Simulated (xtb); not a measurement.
# GFN2-xTB run of singlet [CH3GeO2]+

Aim: a geometry optimisation of singlet [CH3GeO2]+. 

The calculation is run with xtb 6.7.1.

9 further runs of the same task are left out: 9 set aside as unsound or not needed.

**1. The structure to begin with**

[CH3GeO2]+: 7 atoms, total charge +1, spin state singlet. As SMILES of the parent species, `O=C[O][GeH2]`. The shape comes from GFN2-xTB, which is rough for such elements, and wasn't checked as a minimum. This is one conformer, not always the lowest. That shape belongs to the parent species and isn't relaxed for this state. The run starts from this shape.

Bond lengths: O1–C2 1.217 Å, C2–O3 1.273 Å, O3–Ge4 1.971 Å, C2–H5 1.102 Å, Ge4–H6 1.617 Å, Ge4–H7 1.588 Å. Angles: O1–C2–O3 122.7°, C2–O3–Ge4 101.0°, O1–C2–H5 121.4°, O3–C2–H5 115.9°, O3–Ge4–H6 92.2°, O3–Ge4–H7 96.2°, H6–Ge4–H7 104.4°. A long bond or contact: O1–Ge4 2.481 Å.

**2. A geometry optimisation at GFN2-xTB**

The input, coord:

```
$coord angs
     0.0436800    -1.4062600     0.7888800  O
     0.9474200    -0.6322700     0.5323900  C
     0.7403600     0.5411600     0.0846100  O
    -1.2216000     0.5335900    -0.0993600  Ge
     2.0033800    -0.9118300     0.6815400  H
    -1.2542500     2.1009500    -0.4942700  H
    -1.2589900    -0.2253300    -1.4937900  H
$end
```

On the command line:

```bash
$ xtb coord --opt normal -c 1 --molden --gfn 2 > coord.out 2> xtb.err
```

The program printed:

```text
* xtb version 6.7.1
[...]
          :  # basis functions                  25          :
[...]
          :  # electrons                        22          :
[...]
          :  Hamiltonian                  GFN2-xTB          :
[...]
          :  net charge                          1          :
          :  unpaired electrons                  0          :
[...]
   *** convergence criteria satisfied after 20 iterations ***
[...]
   *** GEOMETRY OPTIMIZATION CONVERGED AFTER 16 ITERATIONS ***
[...]
   *** convergence criteria satisfied after 3 iterations ***
[...]
         ::                     SUMMARY                     ::
         :::::::::::::::::::::::::::::::::::::::::::::::::::::
         :: total energy             -13.266027292753 Eh    ::
         :: gradient norm              0.000741904641 Eh/a0 ::
         :: HOMO-LUMO gap              5.350208400513 eV    ::
         ::.................................................::
         :: SCC energy               -13.343107389275 Eh    ::
         :: -> isotropic ES            0.129368847043 Eh    ::
         :: -> anisotropic ES         -0.002532738214 Eh    ::
         :: -> anisotropic XC          0.000493020723 Eh    ::
         :: -> dispersion             -0.002600624051 Eh    ::
         :: repulsion energy           0.077080096522 Eh    ::
         :: add. restraining           0.000000000000 Eh    ::
         :: total charge               1.000000000000 e     ::
         :::::::::::::::::::::::::::::::::::::::::::::::::::::
[...]
        11        2.0000           -0.7025678             -19.1178 (HOMO)
        12                         -0.5059513             -13.7676 (LUMO)
[...]
     #   Z          covCN         q      C6AA      α(0)
     1   8          1.589    -0.192    17.265     5.607
     2   6          3.281     0.346    20.026     7.198
     3   8          1.589    -0.193    17.270     5.608
     4  32          3.978     0.392   163.466    22.942
     5   1          0.924     0.172     1.251     1.749
     6   1          0.933     0.238     0.925     1.504
     7   1          0.933     0.237     0.928     1.506
[...]
     #   Z sym  total        # sym  WBO       # sym  WBO       # sym  WBO
 ---------------------------------------------------------------------------
     1   8      2.511 --     2      1.445     4      0.786     3      0.194
     2   6      3.861 --     3      1.445     1      1.445     5      0.904
     3   8      2.511 --     2      1.445     4      0.786     1      0.194
     4  32      3.053 --     1      0.786     3      0.786     7      0.695
                             6      0.694
     5   1      0.970 --     2      0.904
     6   1      0.943 --     4      0.694     7      0.159
     7   1      0.944 --     4      0.695     6      0.159
 ---------------------------------------------------------------------------
[...]
molecular dipole:
                 x           y           z       tot (Debye)
 q only:       -0.983       0.505      -0.513
   full:       -0.912       0.469      -0.473       2.871
molecular quadrupole (traceless):
[...]
          | TOTAL ENERGY              -13.266027292753 Eh   |
          | GRADIENT NORM               0.000741904641 Eh/α |
          | HOMO-LUMO GAP               5.350208400513 eV   |
           -------------------------------------------------
[...]
```

Standard error:

```text
normal termination of xtb
```

It took 0.067 s on 1 thread of Arm Neoverse V1, shared host.

The path in brief:

```csv
step,energy from the first frame kept (eV)
0,0.0000
1,-0.6225
2,-0.8181
3,-0.9816
4,-1.1667
5,-1.2675
6,-1.3162
7,-1.3218
8,-1.4161
9,-1.4283
10,-1.4387
11,-1.4419
12,-1.4432
13,-1.4437
14,-1.4438
15,-1.4438
```

After the run. Bond lengths: O1–C2 1.261 Å, C2–O3 1.261 Å, O1–Ge4 1.971 Å, O3–Ge4 1.970 Å, C2–H5 1.096 Å, Ge4–H6 1.519 Å, Ge4–H7 1.520 Å. Some angles: O1–C2–O3 116.2°, C2–O1–Ge4 89.0°, C2–O3–Ge4 89.0°, O1–Ge4–O3 65.8°, O1–C2–H5 121.9°, O3–C2–H5 121.9°, O1–Ge4–H6 108.3°, O1–Ge4–H7 108.1°, O3–Ge4–H6 108.2°, O3–Ge4–H7 107.9°.

**3. Summary of results**

Level: GFN2-xTB.

| quantity | value |
| --- | --- |
| total energy at the end | -13.26603 Eh |
| HOMO energy | -19.12 eV |
| LUMO energy | -13.77 eV |
| HOMO–LUMO gap | 5.35 eV |
| dispersion energy | -6.83 kJ/mol |
| mean polarisability (D4 model) | 46.1 bohr³ |

What this shows: At the final geometry: Bond lengths: O1–C2 1.261 Å, C2–O3 1.261 Å, O1–Ge4 1.971 Å, O3–Ge4 1.970 Å, C2–H5 1.096 Å, Ge4–H6 1.519 Å, Ge4–H7 1.520 Å. Some angles: O1–C2–O3 116.2°, C2–O1–Ge4 89.0°, C2–O3–Ge4 89.0°, O1–Ge4–O3 65.8°, O1–C2–H5 121.9°, O3–C2–H5 121.9°, O1–Ge4–H6 108.3°, O1–Ge4–H7 108.1°, O3–Ge4–H6 108.2°, O3–Ge4–H7 107.9°. The optimisation took 16 steps and changed the energy by -1.444 eV. Mulliken charges run from -0.19 on O3 to +0.39 on Ge4.
